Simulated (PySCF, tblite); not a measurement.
# C10H9N: vibronic structure

What do calculations give for the vibronic structure of C10H9N (`Cc1cccc2ccncc12`)?

Programs: tblite 0.8.0 and PySCF 2.14.0, with routines of our own; each step states its level. All values are computed. Atoms count from 0.

## (1) The starting structure

20 atoms, charge 0, multiplicity 1; geometry from: force field or distance geometry start.

## (2) Geometry optimisation with GFN2-xTB

What the job is given:

```
{"job": {"kind": "relax", "xc": "GFN2-xTB", "basis": "xTB"}, "charge": 0, "multiplicity": 1}
C     -2.266800    -1.332400     0.059800
C     -1.289700    -0.191600     0.029000
C     -1.754200     1.119200     0.070500
C     -0.880700     2.206100     0.039700
C      0.492900     1.970600     0.008100
C      0.999800     0.665400    -0.031200
C      2.386200     0.440000    -0.080100
C      2.854700    -0.862800    -0.099800
N      2.049700    -1.949900    -0.086700
C      0.707900    -1.705300    -0.037100
C      0.113900    -0.433900    -0.011400
H     -2.121100    -1.958500     0.946600
H     -3.311900    -0.961300     0.108300
H     -2.172200    -1.939100    -0.846400
H     -2.835900     1.329500     0.106300
H     -1.265000     3.217200     0.082800
H      1.166800     2.831400    -0.010100
H      3.094000     1.251700    -0.092000
H      3.912000    -1.078900    -0.135300
H      0.114500    -2.606600    -0.024000
```

Run with:

```bash
OMP_NUM_THREADS=1 python excited_run.py task.json out
```

One launch serves the whole session: the jobs run in the order shown.

Standard output:

```text
step      E/eV     max force
  0    -786.64882    2.579
  1    -786.78741    0.891
  2    -786.80433    0.271
  3    -786.81223    0.239
  4    -786.82091    0.212
  5    -786.82335    0.110
  6    -786.82572    0.099
  7    -786.82730    0.125
  8    -786.82840    0.085
  9    -786.82901    0.064
 10    -786.82955    0.057
 11    -786.83004    0.056
 12    -786.83043    0.046
 13    -786.83073    0.043
 14    -786.83103    0.046
 15    -786.83136    0.048
 16    -786.83166    0.037
 17    -786.83188    0.040
 18    -786.83206    0.037
 19    -786.83220    0.030
 20    -786.83229    0.020
 21    -786.83235    0.016
 22    -786.83239    0.016
 23    -786.83243    0.015
 24    -786.83245    0.012
 25    -786.83247    0.009
```

Relaxation path:

```tsv
step	energy from step 0 (eV)	largest force (eV/Å)
0	0.0000	2.5793
1	-0.1386	0.8908
2	-0.1555	0.2712
3	-0.1634	0.2392
4	-0.1721	0.2117
5	-0.1745	0.1104
6	-0.1769	0.0989
7	-0.1785	0.1251
8	-0.1796	0.0852
9	-0.1802	0.0635
10	-0.1807	0.0573
11	-0.1812	0.0564
12	-0.1816	0.0456
13	-0.1819	0.0426
14	-0.1822	0.0456
15	-0.1825	0.0478
16	-0.1828	0.0366
17	-0.1831	0.0401
18	-0.1832	0.0370
19	-0.1834	0.0302
20	-0.1835	0.0196
21	-0.1835	0.0161
22	-0.1836	0.0162
23	-0.1836	0.0150
24	-0.1836	0.0121
25	-0.1836	0.0090
```

Close pairs (by a distance rule), those that changed most:

```tsv
bond	before (Å)	after (Å)	change (Å)
N8–C9	1.365	1.304	-0.061
C3–C4	1.394	1.365	-0.029
C0–H12	1.110	1.087	-0.023
C2–H14	1.103	1.081	-0.022
C1–C2	1.391	1.371	-0.020
C6–C7	1.385	1.368	-0.017
C4–H16	1.093	1.080	-0.013
C7–N8	1.353	1.341	-0.012
```

The next job starts from the end point, and lists it.

## (3) Harmonic vibrations with GFN2-xTB

What the job is given:

```
{"job": {"kind": "ir", "xc": "GFN2-xTB", "basis": "xTB"}, "charge": 0, "multiplicity": 1}
C     -2.246754    -1.335156     0.060374
C     -1.287275    -0.185178     0.040629
C     -1.745118     1.107318     0.068221
C     -0.866536     2.201239     0.050122
C      0.484046     2.006702     0.002836
C      1.004890     0.696800    -0.027016
C      2.389241     0.427835    -0.075531
C      2.816455    -0.870984    -0.100946
N      1.983250    -1.921701    -0.082402
C      0.699758    -1.697325    -0.038892
C      0.114238    -0.410557    -0.007648
H     -2.071911    -1.967739     0.929816
H     -3.271165    -0.972721     0.098834
H     -2.131353    -1.948515    -0.832517
H     -2.809037     1.295082     0.105169
H     -1.274448     3.201368     0.073646
H      1.167367     2.843178    -0.011492
H      3.093069     1.246819    -0.091944
H      3.868073    -1.122852    -0.137510
H      0.078061    -2.582934    -0.026785
```

Standard output:

```text
mode    cm-1     km/mol
  1     114.2      0.91
  2     150.0      0.22
  3     169.2      0.82
  4     224.9      0.03
  5     271.2      0.38
  6     353.0      1.81
  7     428.1      0.56
  8     435.8      3.96
  9     458.7      0.15
 10     498.6      1.09
 11     510.8      0.72
 12     565.1      2.43
 13     613.0      5.86
 14     731.7      0.78
 15     732.1      0.62
 16     772.6      4.33
 17     787.8      3.98
 18     835.3     19.12
 19     872.6      9.85
 20     892.8      0.02
 21     893.2      0.07
 22     912.3      0.08
 23     928.2      0.20
 24     993.5      0.65
 25    1025.3      8.08
 26    1069.1      9.78
 27    1101.8      2.47
 28    1119.7      0.16
 29    1179.3      1.27
 30    1192.5      1.05
 31    1223.2      2.35
 32    1247.4      2.31
 33    1250.1      5.91
 34    1325.5      2.68
 35    1346.8     10.99
 36    1386.4      9.56
 37    1402.7      8.27
 38    1409.6      5.41
 39    1451.9      7.79
 40    1481.3      5.33
 41    1488.9      7.91
 42    1492.8      3.09
 43    1563.3     21.25
 44    1589.5     68.51
 45    1607.9      6.14
 46    3006.8     22.54
 47    3017.3     12.92
 48    3043.4     24.57
 49    3059.0     29.63
 50    3059.5     30.83
 51    3069.8     16.28
 52    3076.7     16.78
 53    3080.7     72.21
 54    3088.8     69.72
```

Which atoms move in the most intense modes:

```tsv
cm⁻¹	km/mol	atoms
1563	21.2	C3 19 %, C2 17 %, C10 14 %, C5 12 %
1590	68.5	C6 27 %, C9 25 %, C7 18 %, N8 12 %
3007	22.5	H13 48 %, H11 43 %
3043	24.6	H12 91 %
3059	29.6	H19 55 %, H18 34 %
3060	30.8	H18 52 %, H19 37 %
3081	72.2	H17 75 %
3089	69.7	H15 44 %, H16 37 %
```

## (4) Vibronic structure: TDA B3LYP/def2-SV(P)

The job, as its differences from that of step 3:

```diff
@@ -1,2 +1,2 @@
-{"job": {"kind": "ir", "xc": "GFN2-xTB", "basis": "xTB"}, "charge": 0, "multiplicity": 1}
+{"job": {"kind": "vib", "xc": "B3LYP", "basis": "def2-SV(P)", "tda": true}, "charge": 0, "multiplicity": 1}
 C     -2.246754    -1.335156     0.060374
```

Level: TDA B3LYP/def2-SV(P) vertical-gradient vibronic structure (displaced harmonic oscillators, Condon), gas phase.

Standard output:

```text
final grid: 79168 points
cycle   1  E = -440.8474802021  dE =  1.969e+00  |g| = 4.423e-01  |ddm| = 5.980e+00
cycle   2  E = -440.8387087134  dE =  8.771e-03  |g| = 5.065e-01  |ddm| = 1.479e+00
cycle   3  E = -440.9010358654  dE = -6.233e-02  |g| = 1.148e-01  |ddm| = 7.013e-01
cycle   4  E = -440.9036595745  dE = -2.624e-03  |g| = 4.627e-02  |ddm| = 1.752e-01
cycle   5  E = -440.9041673634  dE = -5.078e-04  |g| = 1.548e-02  |ddm| = 8.528e-02
cycle   6  E = -440.9042319649  dE = -6.460e-05  |g| = 3.866e-03  |ddm| = 2.274e-02
cycle   7  E = -440.9042355110  dE = -3.546e-06  |g| = 1.084e-03  |ddm| = 5.623e-03
cycle   8  E = -440.9042358165  dE = -3.055e-07  |g| = 2.888e-04  |ddm| = 1.563e-03
cycle   9  E = -440.9042358376  dE = -2.116e-08  |g| = 9.978e-05  |ddm| = 4.484e-04
cycle  10  E = -440.9042358400  dE = -2.355e-09  |g| = 3.009e-05  |ddm| = 1.411e-04
cycle  11  E = -440.9042358402  dE = -1.825e-10  |g| = 1.801e-05  |ddm| = 5.754e-05
converged SCF energy = -440.9042358402

Singlet excitations (eV, f): 4.156 (0.0011)  4.498 (0.0892)  4.766 (0.0306)  5.005 (0.0015)  5.773 (0.0237)  6.363 (0.0011)

State S1  4.1563 eV  f = 0.00108  H-1->L 0.98
  relaxed dipole 1.883 D, largest gradient of the excitation energy 0.0899 Eh/bohr
  mode    cm-1        S   lambda/meV  Raman
   19    872.6    1.0506     113.7   1.000
   17    787.8    0.8107      79.2   0.629
   43   1563.3    0.2767      53.6   0.845
   10    498.6    0.5765      35.6   0.179
   42   1492.8    0.1625      30.1   0.453
   36   1386.4    0.1551      26.7   0.373
    9    458.7    0.4023      22.9   0.106
   12    565.1    0.3243      22.7   0.129
   26   1069.1    0.1399      18.5   0.200
   44   1589.5    0.0830      16.4   0.262
   24    993.5    0.1314      16.2   0.162
   14    731.7    0.1676      15.2   0.112
  reorganisation energy 0.5133 eV, total S 4.772, 0-0 3.6431 eV
  absorption maximum 4.111 eV, width 0.608 eV

State S2  4.4975 eV  f = 0.08916  H->L 0.68, H->L+1 0.13, H-2->L 0.09
  relaxed dipole 2.891 D, largest gradient of the excitation energy 0.0413 Eh/bohr
  mode    cm-1        S   lambda/meV  Raman
   38   1409.6    0.2202      38.5   0.905
   43   1563.3    0.1978      38.3   1.000
    9    458.7    0.5724      32.5   0.249
   36   1386.4    0.1691      29.1   0.673
   14    731.7    0.1197      10.9   0.133
   35   1346.8    0.0386       6.4   0.145
   12    565.1    0.0415       2.9   0.027
   42   1492.8    0.0149       2.8   0.069
   26   1069.1    0.0126       1.7   0.030
   28   1119.7    0.0101       1.4   0.026
   32   1247.4    0.0087       1.3   0.028
   44   1589.5    0.0065       1.3   0.034
  reorganisation energy 0.1735 eV, total S 1.462, 0-0 4.3240 eV
  absorption maximum 4.324 eV, width 0.220 eV

State S3  4.7657 eV  f = 0.03062  H->L+1 0.40, H-2->L 0.36, H->L 0.20
  relaxed dipole 3.462 D, largest gradient of the excitation energy 0.0366 Eh/bohr
  mode    cm-1        S   lambda/meV  Raman
   38   1409.6    0.2477      43.3   1.000
   36   1386.4    0.1794      30.8   0.701
   10    498.6    0.4107      25.4   0.207
   43   1563.3    0.0968      18.8   0.481
   44   1589.5    0.0390       7.7   0.200
   14    731.7    0.0610       5.5   0.066
   35   1346.8    0.0320       5.4   0.118
   19    872.6    0.0441       4.8   0.068
   39   1451.9    0.0231       4.2   0.099
   17    787.8    0.0423       4.1   0.053
   42   1492.8    0.0128       2.4   0.058
   24    993.5    0.0142       1.7   0.028
  reorganisation energy 0.1626 eV, total S 1.275, 0-0 4.6031 eV
  absorption maximum 4.603 eV, width 0.212 eV

State T1  3.0490 eV  f = 0.00000  H->L 0.93
  relaxed dipole 2.510 D, largest gradient of the excitation energy 0.0719 Eh/bohr
  mode    cm-1        S   lambda/meV  Raman
   43   1563.3    0.9923     192.3   1.000
   36   1386.4    0.4220      72.5   0.334
   38   1409.6    0.2812      49.1   0.230
   35   1346.8    0.1322      22.1   0.099
    9    458.7    0.3555      20.2   0.031
   39   1451.9    0.0590      10.6   0.051
   42   1492.8    0.0564      10.4   0.052
   10    498.6    0.0976       6.0   0.010
   30   1192.5    0.0312       4.6   0.018
   41   1488.9    0.0216       4.0   0.020
   12    565.1    0.0564       4.0   0.007
   14    731.7    0.0382       3.5   0.008
  reorganisation energy 0.4127 eV, total S 2.632, 0-0 2.6364 eV
  absorption maximum 3.006 eV, width 0.594 eV
```

Wall time 66 s (1 thread of Arm Neoverse V1, shared host); peak memory 0.97 GiB.

## (5) Outcome

```
                                                                                      quantity                     value
                                                     strongest single infrared mode (GFN2-xTB)      3081 cm⁻¹, 72 km/mol
                                                                  zero-point energy (GFN2-xTB)             99.5 kcal/mol
S1: vertical, reorganisation, 0-0, total S (step 4, TDA B3LYP/def2-SV(P), modes from GFN2-xTB)  4.16, 0.51, 3.64 eV; 4.8
S2: vertical, reorganisation, 0-0, total S (step 4, TDA B3LYP/def2-SV(P), modes from GFN2-xTB)  4.50, 0.17, 4.32 eV; 1.5
S3: vertical, reorganisation, 0-0, total S (step 4, TDA B3LYP/def2-SV(P), modes from GFN2-xTB)  4.77, 0.16, 4.60 eV; 1.3
```

What this shows: No mode is imaginary among the 54: a minimum at this level. The strongest single mode, at 3081 cm⁻¹, moves mainly H17. Unscaled tight-binding wavenumbers are off by several per cent, some by more. Its intensities can rank the bands wrongly. The vibronic model keeps the ground-state modes (from xTB) and shifts them along the gradient alone, so it can miss much of the relaxation that a full optimisation finds.
